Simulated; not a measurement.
# SrAs2Ru2: a trial structure relaxed

Where does SrAs2Ru2 go from the start given, Mn2ZnAs2 type (P-3m1, No. 164)?

Method: DFT PBE, scalar-relativistic, plane waves, PAW.

## 1. The system as given

The structure is trigonal, space group P-3m1 (No. 164). The conventional cell has a = 4.259 Å, b = 4.259 Å, c = 6.829 Å, α = 90.00°, β = 90.00°, γ = 120.00°. Around Sr (site symmetry -3m) lie 6 Ru at 2.93 Å. As (site symmetry 3m) is surrounded by 4 Ru at 2.63 to 2.72 Å. Ru (site symmetry 3m) is surrounded by 4 As at 2.63 to 2.72 Å and 3 Sr at 2.93 Å.

Coordinates:

```cif
data_structure
_symmetry_space_group_name_H-M 'P-3m1'
_symmetry_Int_Tables_number 164
_cell_length_a 4.2592
_cell_length_b 4.2592
_cell_length_c 6.8289
_cell_angle_alpha 90.000
_cell_angle_beta 90.000
_cell_angle_gamma 120.000
_cell_volume 107.29
loop_
_atom_site_label
_atom_site_type_symbol
_atom_site_symmetry_multiplicity
_atom_site_Wyckoff_symbol
_atom_site_fract_x
_atom_site_fract_y
_atom_site_fract_z
_atom_site_occupancy
Sr1 Sr 1 a 0.00000 0.00000 0.00000 1
As1 As 2 d 0.33333 0.66667 0.36944 1
Ru1 Ru 2 d 0.33333 0.66667 0.76793 1
```

This is candidate A: Mn2ZnAs2 type (P-3m1, No. 164).

## 2. Quick check of gap, pressure and forces (candidate A)

input.yaml reads:

```yaml
crystal:
  lattice:
    - [4.259247337, 0.0, 0.0]
    - [-2.1296236685, 3.6886163948, 0.0]
    - [0.0, 0.0, 6.8289260721]
  atoms:
    - { symbol: Sr, position: [0.0, 0.0, 0.0] }
    - { symbol: As, position: [0.3333333333, 0.6666666667, 0.36944] }
    - { symbol: As, position: [0.6666666667, 0.3333333333, 0.63056] }
    - { symbol: Ru, position: [0.3333333333, 0.6666666667, 0.76793] }
    - { symbol: Ru, position: [0.6666666667, 0.3333333333, 0.23207] }
basis:
  ecutwfc: 420
kpoints:
  mp_grid: { grid: [6, 6, 4] }
hamiltonian:
  xc: pbe
scf:
  occupations: { method: gaussian, width: 0.1 }
  lower_state_search: "off"
output:
  forces: true
  stress: true
  eigenvalues: true
```

On the command line:

```
$ dft run input.yaml --threads 1 --pin off --max-ram 2560MiB --backend cpu --events-out ev --progress --plain --runs-dir out
```

The log of the run, shortened:

```text
Warning: RAYON_NUM_THREADS=1 ignored (pool sized by the plan → 1); use --threads N
[...]
Pseudopotentials: kind: paw
Pseudopotential: Sr, paw, valence charge 10, recommended cutoff 420 eV (normal), Sr.paw
Pseudopotential: As, paw, valence charge 15, recommended cutoff 420 eV (normal), As.paw
Pseudopotential: Ru, paw, valence charge 16, recommended cutoff 420 eV (normal), Ru.paw
Functional definition: PBE
[...]
Crystal: 5 atoms, lattice volume = 107.287 Å³
Basis set: ecut = 420 eV, 2069 PW (Γ), exchange–correlation on 60×60×96 points (8 copies of the dense FFT grid, shifted against one another)
Bands: 44, of which v1, the nominal top of the filled ones, is band 36 counted from 1 (35 counted from 0)
[...]
SCF converged after 7 iterations
Free energy (F): -25012.239034 eV
[...]
E sigma→0 (E₀):  -25012.226452 eV
Entropy (-TS):   -0.025163 eV (-5.033 meV/atom)
Fermi energy:    12.314849 eV
[...]
--- Forces (eV/Å), atoms counted from 1 ---
  atom   1  Sr     0.00000000     0.00000000     0.00000000
  atom   2  As    -0.00000000    -0.00000000    -0.87309266
  atom   3  As     0.00000000     0.00000000     0.87309266
  atom   4  Ru    -0.00000000    -0.00000000    -2.65749965
  atom   5  Ru     0.00000000     0.00000000     2.65749965
[...]
--- Stress (GPa, compression-positive) ---
       -3.953282       0.000000       0.000000
        0.000000      -3.953282      -0.000000
        0.000000       0.000000      -9.816056
  P = ⅓ Tr σ = -5.9075 GPa (-59.075 kbar)
--- Band table (eV; the first three rows and the last of 24) ---
[...]
```

Run time: 6.5 s. Hardware: 1 thread of Arm Neoverse V1, shared host; peak memory 0.41 GiB.

Read-out: pressure -5.9 GPa, largest force 2.66 eV/Å, gap on this mesh none (metal). With stress or forces this large, a rough relaxation on a coarse mesh goes ahead of the careful one.

## 3. A loose first relaxation (candidate A)

Edit input.yaml of step 2 so:

```diff
@@ -24 +24,6 @@
   eigenvalues: true
+relax:
+  adjacent_minimum: "off"
+  f_tol: 0.04
+  max_steps: 70
+  cell: { stress_tol: 0.4 }
```

On the command line:

```
$ dft run input.yaml --threads 1 --pin off --max-ram 2560MiB --backend cpu --events-out ev --progress --plain --runs-dir out
```

The log of the run:

```text
Warning: RAYON_NUM_THREADS=1 ignored (pool sized by the plan → 1); use --threads N
Engine: dft, aarch64-unknown-linux-gnu
Pseudopotentials: kind: paw
Pseudopotential: Sr, paw, valence charge 10, recommended cutoff 420 eV (normal), Sr.paw
Pseudopotential: As, paw, valence charge 15, recommended cutoff 420 eV (normal), As.paw
Pseudopotential: Ru, paw, valence charge 16, recommended cutoff 420 eV (normal), Ru.paw
Functional definition: PBE
  parameter kappa = 0.804
  parameter beta = 0.06672455060314922
  exchange = pbe_x(kappa = kappa, mu = beta*pi^2/3)
  correlation = pbe_c(beta = beta)
Crystal: 5 atoms, lattice volume = 107.287 Å³
Basis set: ecut = 420 eV, 2069 PW (Γ), exchange–correlation on 60×60×96 points (8 copies of the dense FFT grid, shifted against one another)
Bands: 44, of which v1, the nominal top of the filled ones, is band 36 counted from 1 (35 counted from 0)
Symmetry: 12 space group operations
Space group: P-3m1 (ITA 164), of the structure as read, at distance tolerance 4.8e-5 Å
k-points: 24 of 144
Non-local potential: Sr, projectors of the file, l = 0: 3, l = 1: 2, l = 2: 2
Non-local potential: As, projectors of the file, l = 0: 2, l = 1: 2, l = 2: 3, l = 3: 1
Non-local potential: Ru, projectors of the file, l = 0: 3, l = 1: 2, l = 2: 2, l = 3: 1
PAW form: soft (Blöchl's): semilocal exchange-correlation on the pseudo side does not see the compensation charge
PAW one-centre angular grid: Sr, 110 points (default); XC on 64 Gauss nodes
PAW one-centre angular grid: As, 590 points (default); XC on 64 Gauss nodes
PAW one-centre angular grid: Ru, 590 points (default); XC on 64 Gauss nodes
Initial density: superposition of atomic densities (neutral atoms: chi_scale 0, normalization atom), corrected by the library's trained network
Initial wavefunctions: pseudopotential atomic-orbital guess
Functional: x = pbe(κ = 0.804, μ = 0.2195149727645171), c = pbe(β = 0.06672455060314922)
SCF iter   1: F=—  HF=-25012.239678 eV  |F-HF|=—  |Δ(HF+E_count)|=         —  Δρ=6.68e-3  dr2=4.83e-2  ethr=1.77e-3  ⟨swp⟩=7.5  Hψ=4431  notcnv=0
preconditioner: auto → LDOS  [metal: Δε(μ)=0.041 eV  Ē_g=8.338 eV  σ=0.100 eV  W_gap=0.23  n_scr=34 (ndim 8)  ℏωp=20.9 eV  f_vac=0.020  D(μ)=4.96/eV (n_scr^D=36)  β→1.0]
SCF iter   2: F=—  HF=-25012.243547 eV  |F-HF|=—  |Δ(HF+E_count)|=   3.87e-3  Δρ=4.02e-3  dr2=2.62e-2  ethr=6.71e-5  ⟨swp⟩=2.0  Hψ=1630  notcnv=0
SCF iter   3: F=—  HF=-25012.239270 eV  |F-HF|=—  |Δ(HF+E_count)|=   4.28e-3  Δρ=8.51e-4  dr2=1.03e-3  ethr=3.64e-5  ⟨swp⟩=2.0  Hψ=1316  notcnv=0
SCF iter   4: F=—  HF=-25012.239025 eV  |F-HF|=—  |Δ(HF+E_count)|=   2.45e-4  Δρ=1.99e-4  dr2=7.11e-5  ethr=1.43e-6  ⟨swp⟩=2.0  Hψ=1592  notcnv=0
SCF iter   5: F=—  HF=-25012.239036 eV  |F-HF|=—  |Δ(HF+E_count)|=   1.14e-5  Δρ=9.68e-5  dr2=1.50e-5  ethr=9.88e-8  ⟨swp⟩=2.3  Hψ=1878  notcnv=0
SCF iter   6: F=—  HF=-25012.239034 eV  |F-HF|=—  |Δ(HF+E_count)|=   2.61e-6  Δρ=3.01e-5  dr2=1.85e-6  ethr=2.08e-8  ⟨swp⟩=2.0  Hψ=1682  notcnv=0
SCF iter   7: F=-25012.239034 eV  HF=-25012.239034 eV  |F-HF|=4.67e-9  |Δ(HF+E_count)|=   9.38e-8  Δρ=8.02e-6  dr2=5.01e-8  ethr=1.39e-10  ⟨swp⟩=8.7  Hψ=5170  notcnv=0
SCF 1 converged in 7 iterations: F = -25012.239034 eV  dr2 = 5.01e-8
relax step   1: F+E_penalty+E_count = -25012.23903353 eV  Δ(F+E_penalty+E_count) = +0.000e0 eV  max|allowed force component| = 2.657e0 eV/Å  Δτ_max = 0.0000 Å  P = -5.908 GPa  Ω = 107.287 Å³  (7 SCF iters, dr2 threshold 1.00e-7 eV, accepted)
Crystal: 5 atoms, lattice volume = 104.167 Å³
Basis set: ecut = 420 eV, 2033 PW (Γ), exchange–correlation on 60×60×96 points (8 copies of the dense FFT grid, shifted against one another)
Initial density: handed on by an earlier stage of this run
Initial wavefunctions: those handed on with the density
iter 1 solved again at ethr=6.63e-4 eV; its pass at ethr=3.10e-3 eV (dr2=4.77e-1 eV) is discarded
SCF iter   1: F=—  HF=-25013.535247 eV  |F-HF|=—  |Δ(HF+E_count)|=         —  Δρ=2.60e-2  dr2=4.81e-1  ethr=6.63e-4  ⟨swp⟩=1.0  Hψ=5837  notcnv=0
preconditioner: auto → LDOS  [metal: Δε(μ)=0.019 eV  Ē_g=8.668 eV  σ=0.100 eV  W_gap=0.10  n_scr=34 (ndim 8)  ℏωp=21.2 eV  f_vac=0.017  D(μ)=3.39/eV (n_scr^D=22)  β→1.0]
SCF iter   2: F=—  HF=-25013.482803 eV  |F-HF|=—  |Δ(HF+E_count)|=   5.24e-2  Δρ=1.12e-2  dr2=1.61e-1  ethr=6.63e-4  ⟨swp⟩=2.2  Hψ=1669  notcnv=0
SCF iter   3: F=—  HF=-25013.457334 eV  |F-HF|=—  |Δ(HF+E_count)|=   2.55e-2  Δρ=2.92e-3  dr2=1.31e-2  ethr=2.24e-4  ⟨swp⟩=2.3  Hψ=1855  notcnv=0  defer=40
SCF iter   4: F=—  HF=-25013.455345 eV  |F-HF|=—  |Δ(HF+E_count)|=   1.99e-3  Δρ=4.82e-4  dr2=4.87e-4  ethr=1.82e-5  ⟨swp⟩=2.0  Hψ=1733  notcnv=0  defer=40
SCF iter   5: F=—  HF=-25013.455250 eV  |F-HF|=—  |Δ(HF+E_count)|=   9.46e-5  Δρ=1.42e-4  dr2=2.44e-5  ethr=6.77e-7  ⟨swp⟩=2.0  Hψ=1341  notcnv=0  defer=40
SCF iter   6: F=—  HF=-25013.455256 eV  |F-HF|=—  |Δ(HF+E_count)|=   6.02e-6  Δρ=5.31e-5  dr2=2.68e-6  ethr=3.39e-8  ⟨swp⟩=2.0  Hψ=1549  notcnv=0  defer=40
SCF iter   7: F=-25013.455257 eV  HF=-25013.455257 eV  |F-HF|=3.91e-8  |Δ(HF+E_count)|=   6.09e-7  Δρ=1.19e-5  dr2=1.21e-7  ethr=6.94e-10  ⟨swp⟩=9.8  Hψ=4750  notcnv=0
SCF 2 converged in 7 iterations: F = -25013.455257 eV  dr2 = 1.21e-7
relax step   2: F+E_penalty+E_count = -25013.45525658 eV  Δ(F+E_penalty+E_count) = -1.216e0 eV  max|allowed force component| = 2.321e0 eV/Å  Δτ_max = 0.1954 Å  P = -2.155 GPa  Ω = 104.167 Å³  energy of the carried Pulay correction = +5.175e-4 eV  (7 SCF iters, dr2 threshold 5.00e-7 eV, accepted)
Crystal: 5 atoms, lattice volume = 103.972 Å³
iter 1 solved again at ethr=4.78e-4 eV; its pass at ethr=3.10e-3 eV (dr2=3.44e-1 eV) is discarded
SCF iter   1: F=—  HF=-25014.210643 eV  |F-HF|=—  |Δ(HF+E_count)|=         —  Δρ=2.71e-2  dr2=3.60e-1  ethr=4.78e-4  ⟨swp⟩=1.0  Hψ=4604  notcnv=0
preconditioner: auto → LDOS  [metal: Δε(μ)=0.041 eV  Ē_g=8.898 eV  σ=0.100 eV  W_gap=0.22  n_scr=34 (ndim 8)  ℏωp=21.2 eV  f_vac=0.014  D(μ)=4.19/eV (n_scr^D=34)  β→1.0]
SCF iter   2: F=—  HF=-25014.166001 eV  |F-HF|=—  |Δ(HF+E_count)|=   4.46e-2  Δρ=1.02e-2  dr2=1.08e-1  ethr=4.78e-4  ⟨swp⟩=2.6  Hψ=2113  notcnv=0
SCF iter   3: F=—  HF=-25014.140236 eV  |F-HF|=—  |Δ(HF+E_count)|=   2.58e-2  Δρ=2.38e-3  dr2=1.07e-2  ethr=1.51e-4  ⟨swp⟩=2.0  Hψ=2069  notcnv=0  defer=2
SCF iter   4: F=—  HF=-25014.138765 eV  |F-HF|=—  |Δ(HF+E_count)|=   1.47e-3  Δρ=6.29e-4  dr2=1.19e-3  ethr=1.49e-5  ⟨swp⟩=2.0  Hψ=1388  notcnv=0  defer=3
SCF iter   5: F=—  HF=-25014.138576 eV  |F-HF|=—  |Δ(HF+E_count)|=   1.89e-4  Δρ=1.68e-4  dr2=2.63e-5  ethr=1.65e-6  ⟨swp⟩=2.0  Hψ=1325  notcnv=0  defer=3
SCF iter   6: F=—  HF=-25014.138609 eV  |F-HF|=—  |Δ(HF+E_count)|=   3.30e-5  Δρ=5.78e-5  dr2=4.80e-6  ethr=3.65e-8  ⟨swp⟩=2.0  Hψ=1906  notcnv=0  defer=3
SCF iter   7: F=-25014.138609 eV  HF=-25014.138609 eV  |F-HF|=1.08e-7  |Δ(HF+E_count)|=   2.97e-7  Δρ=1.22e-5  dr2=6.85e-8  ethr=6.94e-10  ⟨swp⟩=5.6  Hψ=5256  notcnv=0
SCF 3 converged in 7 iterations: F = -25014.138609 eV  dr2 = 6.85e-8
relax step   3: F+E_penalty+E_count = -25014.13860932 eV  Δ(F+E_penalty+E_count) = -6.834e-1 eV  max|allowed force component| = 1.060e0 eV/Å  Δτ_max = 0.1919 Å  P = +1.940 GPa  Ω = 103.972 Å³  energy of the carried Pulay correction = +5.502e-4 eV  (7 SCF iters, dr2 threshold 5.00e-7 eV, accepted)
[... 12 lines left out ...]
relax step   4: F+E_penalty+E_count = -25014.85784285 eV  Δ(F+E_penalty+E_count) = -7.192e-1 eV  max|allowed force component| = 1.107e0 eV/Å  Δτ_max = 0.1953 Å  P = -0.929 GPa  Ω = 109.195 Å³  energy of the carried Pulay correction = -3.090e-4 eV  (7 SCF iters, dr2 threshold 5.00e-7 eV, accepted)
[... 15 lines left out ...]
relax step   5: F+E_penalty+E_count = -25015.69184601 eV  Δ(F+E_penalty+E_count) = -8.340e-1 eV  max|allowed force component| = 1.077e0 eV/Å  Δτ_max = 0.1940 Å  P = -3.241 GPa  Ω = 110.844 Å³  energy of the carried Pulay correction = -5.716e-4 eV  (9 SCF iters, dr2 threshold 5.00e-7 eV, accepted)
[... 13 lines left out ...]
relax step   6: F+E_penalty+E_count = -25016.11243775 eV  Δ(F+E_penalty+E_count) = -4.206e-1 eV  max|allowed force component| = 1.664e-1 eV/Å  Δτ_max = 0.1921 Å  P = -3.437 GPa  Ω = 109.261 Å³  energy of the carried Pulay correction = -3.195e-4 eV  (8 SCF iters, dr2 threshold 5.00e-7 eV, accepted)
[... 13 lines left out ...]
relax step   7: F+E_penalty+E_count = -25016.13102707 eV  Δ(F+E_penalty+E_count) = -1.859e-2 eV  max|allowed force component| = 3.301e-1 eV/Å  Δτ_max = 0.0204 Å  P = +3.279 GPa  Ω = 102.655 Å³  energy of the carried Pulay correction = +7.736e-4 eV  (8 SCF iters, dr2 threshold 5.00e-7 eV, accepted)
[... 12 lines left out ...]
relax step   8: F+E_penalty+E_count = -25016.19555771 eV  Δ(F+E_penalty+E_count) = -6.453e-2 eV  max|allowed force component| = 1.112e-1 eV/Å  Δτ_max = 0.0274 Å  P = -0.734 GPa  Ω = 105.138 Å³  energy of the carried Pulay correction = +3.548e-4 eV  (7 SCF iters, dr2 threshold 5.00e-7 eV, accepted)
[... 10 lines left out ...]
relax step   9: F+E_penalty+E_count = -25016.20282666 eV  Δ(F+E_penalty+E_count) = -7.269e-3 eV  max|allowed force component| = 3.838e-2 eV/Å  Δτ_max = 0.0153 Å  P = -0.067 GPa  Ω = 104.731 Å³  energy of the carried Pulay correction = +4.227e-4 eV  (6 SCF iters, dr2 threshold 5.00e-7 eV, accepted)
Basis set: ecut = 420 eV, 2029 PW (Γ), exchange–correlation on 60×60×100 points (8 copies of the dense FFT grid, shifted against one another)
Initial wavefunctions: pseudopotential atomic-orbital guess (no wavefunctions were taken with the density)
iter 1 solved again at ethr=1.61e-5 eV; its pass at ethr=3.10e-3 eV (dr2=1.16e-2 eV) is discarded
SCF iter   1: F=—  HF=-25016.202237 eV  |F-HF|=—  |Δ(HF+E_count)|=         —  Δρ=2.09e-4  dr2=4.23e-6  ethr=1.61e-5  ⟨swp⟩=2.1  Hψ=6012  notcnv=0
eigensolver tolerance schedule: the retry pair's looser diagonalisation over-reported the residual by 2746.34 of it (diagonalisation noise at an unbounded share of the residual, at the tolerance the schedule requests for it); recorded, not acted on — ethr = c·dr2/N_el stays at c = 1.0e-1
preconditioner: auto → Kerker (q_TF=auto, 2.563 Å⁻¹)  [metal: Δε(μ)=0.014 eV  Ē_g=9.198 eV  σ=0.100 eV  W_gap=0.08  n_scr=34 (ndim 8)  ℏωp=21.2 eV  f_vac=0.001  D(μ)=3.89/eV (n_scr^D=34)]
SCF iter   2: F=—  HF=-25016.202414 eV  |F-HF|=—  |Δ(HF+E_count)|=   1.78e-4  Δρ=1.05e-4  dr2=8.68e-7  ethr=5.87e-9  ⟨swp⟩=3.0  Hψ=2785  notcnv=0
SCF iter   3: F=—  HF=-25016.202466 eV  |F-HF|=—  |Δ(HF+E_count)|=   5.13e-5  Δρ=2.06e-5  dr2=6.63e-8  ethr=1.21e-9  ⟨swp⟩=2.0  Hψ=1917  notcnv=0
SCF iter   4: F=—  HF=-25016.202468 eV  |F-HF|=—  |Δ(HF+E_count)|=   1.91e-6  Δρ=3.79e-6  dr2=1.52e-8  ethr=9.20e-11  ⟨swp⟩=2.1  Hψ=1677  notcnv=0
SCF iter   5: F=—  HF=-25016.202468 eV  |F-HF|=—  |Δ(HF+E_count)|=   9.59e-9  Δρ=1.65e-6  dr2=5.79e-9  ethr=2.11e-11  ⟨swp⟩=2.0  Hψ=1317  notcnv=0
SCF iter   6: F=-25016.202468 eV  HF=-25016.202468 eV  |F-HF|=2.11e-10  |Δ(HF+E_count)|=  4.66e-10  Δρ=7.08e-7  dr2=1.05e-9  ethr=4.44e-12  ⟨swp⟩=4.9  Hψ=3549  notcnv=0
SCF 10 converged in 6 iterations: F = -25016.202468 eV  dr2 = 1.05e-9
relax step  10: F+E_penalty+E_count = -25016.20246752 eV  Δ(F+E_penalty+E_count) = +3.591e-4 eV  max|allowed force component| = 3.904e-2 eV/Å  Δτ_max = 0.0000 Å  P = -0.052 GPa  Ω = 104.731 Å³  stress off target by 7.83e-2 GPa  SCF on the basis re-selected at this cell (its energy is not comparable with the rows above)  (6 SCF iters)
basis re-selected at this cell: Δ(F+E_penalty+E_count) = +3.591e-4 eV, ΔP = +0.015 GPa vs the last step (what re-selecting the basis moved, of the pressure what is left beyond the Pulay correction that the steps carried, after the strain that the cell walked since its last selection, with what the two solves' SCF thresholds leave and, on support functions, any second-order correction that the steps lacked; it is no measure of the basis error at this ecutwfc). The dense FFT grid was sized anew with the basis: this SCF ran on 30×30×50 points, the steps before it on 30×30×48, so part of this shift can come from that change (see relax.cell in the input reference). This SCF's stress stands 7.83e-2 GPa from its target on what of the cell is left free (relax.cell.stress_tol is 4.00e-1 GPa) and its largest allowed force component is 3.90e-2 eV/Å (relax.f_tol is 4.00e-2 eV/Å): within both
SCF converged after 6 iterations
Free energy (F): -25016.202468 eV
Harris-Foulkes:  -25016.202468 eV  (|F-HF|=2.11e-10)
Internal energy: -25016.183013 eV  (E = F + TS)
E sigma→0 (E₀):  -25016.192740 eV
Entropy (-TS):   -0.019454 eV (-3.891 meV/atom)
Fermi energy:    12.934899 eV
--- Per-component energies (eV) ---
  E_band       = -862.183806
  E_kinetic    = 1486.778940
  E_local      = -9102.765420  (includes V_loc(G=0)·N_el)
  E_nonlocal   = -445.764753
  E_hartree    = 4013.524573
  E_xc         = -713.168504
  E_vxc        = -799.594934  (∫ρ·V_xc dr)
  E_paw        = -13291.761781  (= ΣΔE_a)
  E_vpaw       = -27.886579  (= ΣTr[D̂ρ^β])
  E_aug_tail   = -0.000365  (compensation charges beyond the density's cutoff)
  E_ewald      = -6963.025703
  E_smearing   = -0.019454  (= −TS)
  E_closure    = 0.000000  (closes the sum)
  Σ components = -25016.202468   (vs F -25016.202468, Δ=0.00e0)
--- Forces (eV/Å), atoms counted from 1 ---
  atom   1  Sr     0.00000000    -0.00000000     0.00000000
  atom   2  As     0.00000000    -0.00000000     0.03903554
  atom   3  As    -0.00000000     0.00000000    -0.03903554
  atom   4  Ru     0.00000000    -0.00000000     0.00291912
  atom   5  Ru     0.00000000     0.00000000    -0.00291912
  max |Σ_I F_I| component: 7.81e-18 eV/Å
--- Stress (GPa, compression-positive) ---
       -0.078344      -0.000000      -0.000000
       -0.000000      -0.078344       0.000000
       -0.000000       0.000000       0.002075
  P = ⅓ Tr σ = -0.0515 GPa (-0.515 kbar)
--- Band table (eV; the first three rows and the last of 24) ---
  k-point 0: bands = ["-59.3490", "-59.3231", "-29.4490", "-29.4490", "-29.4153", "-29.3664", "-29.3664", "-29.3159", "-22.7334", "-22.7268", "-22.7194", "-22.7194", "-22.7176", "-22.7176", "-22.6985", "-22.6985", "-22.6976", "-22.6976", "-22.1954", "-4.3621", "-4.1739", "-4.1739", "0.7506", "1.7048", "8.3295", "8.5135", "8.5135", "8.8691", "8.8691", "8.9464", "10.8176", "10.8176", "11.7986", "12.5121", "12.5121", "14.6508", "15.0859", "15.0859", "15.7993", "15.8874", "16.4389", "16.4389", "16.9539", "16.9539"]
  k-point 1: bands = ["-59.3490", "-59.3231", "-29.4490", "-29.4490", "-29.4153", "-29.3664", "-29.3664", "-29.3159", "-22.7335", "-22.7267", "-22.7194", "-22.7194", "-22.7176", "-22.7176", "-22.6985", "-22.6985", "-22.6976", "-22.6976", "-22.1954", "-4.3663", "-4.1740", "-4.1740", "0.8655", "1.5810", "8.0571", "8.4739", "8.4739", "8.9123", "8.9123", "9.3032", "10.8697", "10.8697", "11.8167", "12.4341", "12.4341", "14.2777", "15.0325", "15.0325", "15.8611", "16.2337", "16.2337", "16.6598", "17.1759", "17.1759"]
  k-point 2: bands = ["-59.3490", "-59.3231", "-29.4490", "-29.4490", "-29.4153", "-29.3664", "-29.3664", "-29.3160", "-22.7335", "-22.7265", "-22.7194", "-22.7194", "-22.7176", "-22.7176", "-22.6985", "-22.6985", "-22.6976", "-22.6976", "-22.1954", "-4.3705", "-4.1740", "-4.1740", "1.0496", "1.3879", "7.8958", "8.4407", "8.4407", "8.9494", "8.9494", "9.5447", "10.9247", "10.9247", "11.8589", "12.3565", "12.3565", "13.9873", "14.9629", "14.9629", "16.1401", "16.1401", "16.3803", "16.4392", "17.2858", "17.2858"]
  k-point 23: bands = ["-59.3356", "-59.3356", "-29.4674", "-29.4561", "-29.4561", "-29.3550", "-29.3211", "-29.3211", "-22.7292", "-22.7292", "-22.7227", "-22.7222", "-22.7222", "-22.7181", "-22.7028", "-22.7017", "-22.7008", "-22.7008", "-22.1698", "-4.3922", "-4.3922", "-4.2422", "1.8682", "1.8682", "8.3379", "8.3379", "8.8035", "9.5119", "9.5119", "9.6425", "10.1590", "10.5138", "11.6025", "11.6140", "11.6140", "12.4233", "12.4233", "13.9003", "13.9003", "14.8942", "16.7089", "16.7089", "17.9886", "19.6862"]
--- Relaxed structure (9 steps of the walk, 9 accepted, 1 SCFs on fresh bases) ---
  F+E_penalty+E_count = -25016.20246752 eV   max|allowed force component| = 3.904e-2 eV/Å   (the final SCF, on the basis selected at the relaxed cell)
  cell:  # Å, volume = 104.7311 Å³
    - [4.084048843990267, -2.0311065449257813e-33, 1.1241604174771764e-17]
    - [-2.0420244219951336, 3.536890049192042, -5.620802087385881e-18]
    - [1.8023861440234743e-17, 7.242553481540575e-33, 7.250419364367934]
  atoms:
    - { symbol: Sr, position: [1.039870736700031e-34, -8.52809085880728e-35, -8.128825915695891e-19] }
    - { symbol: As, position: [0.3333333333333333, 0.6666666666666666, 0.2891269263349083] }
    - { symbol: As, position: [0.6666666666666666, 0.3333333333333333, 0.7108730736650917] }
    - { symbol: Ru, position: [0.3333333333333333, 0.6666666666666666, 0.6243890212642682] }
    - { symbol: Ru, position: [0.6666666666666666, 0.3333333333333333, 0.37561097873573185] }
```

Run time: 78 s. Hardware: 1 thread of Arm Neoverse V1, shared host; peak memory 0.43 GiB.

Relaxation path:

```
step  energy from step 1 (eV/cell)  largest force component (eV/Å)  pressure (GPa)  volume (Å³)
   1                        0.0000                          2.6575           -5.91       107.29
   2                       -1.2162                          2.3207           -2.16       104.17
   3                       -1.8996                          1.0600            1.94       103.97
   4                       -2.6188                          1.1066           -0.93       109.20
   5                       -3.4528                          1.0771           -3.24       110.84
   6                       -3.8734                          0.1664           -3.44       109.26
   7                       -3.8920                          0.3301            3.28       102.66
   8                       -3.9565                          0.1112           -0.73       105.14
   9                       -3.9638                          0.0384           -0.07       104.73
  10                       -3.9634                          0.0390           -0.05       104.73
```

Step 1 is the start. Step 10 repeats the geometry before it on a plane-wave basis chosen anew for that cell, so its energy need not be comparable with the rows above.

|  | before | after | change |
| --- | --- | --- | --- |
| a (Å) | 4.259 | 4.084 | -4.1 % |
| b (Å) | 4.259 | 4.084 | -4.1 % |
| c (Å) | 6.829 | 7.250 | +6.2 % |
| volume (Å³/atom) | 21.46 | 20.95 | -2.4 % |
| shortest distance (Å) | 2.632 | 2.431 | -7.6 % |
| space group (0.01 Å) | P-3m1 | P-3m1 | same |

The run keeps the 12 symmetry operations of the start, so it could not have lowered the symmetry.

[end of part 1 of 2]
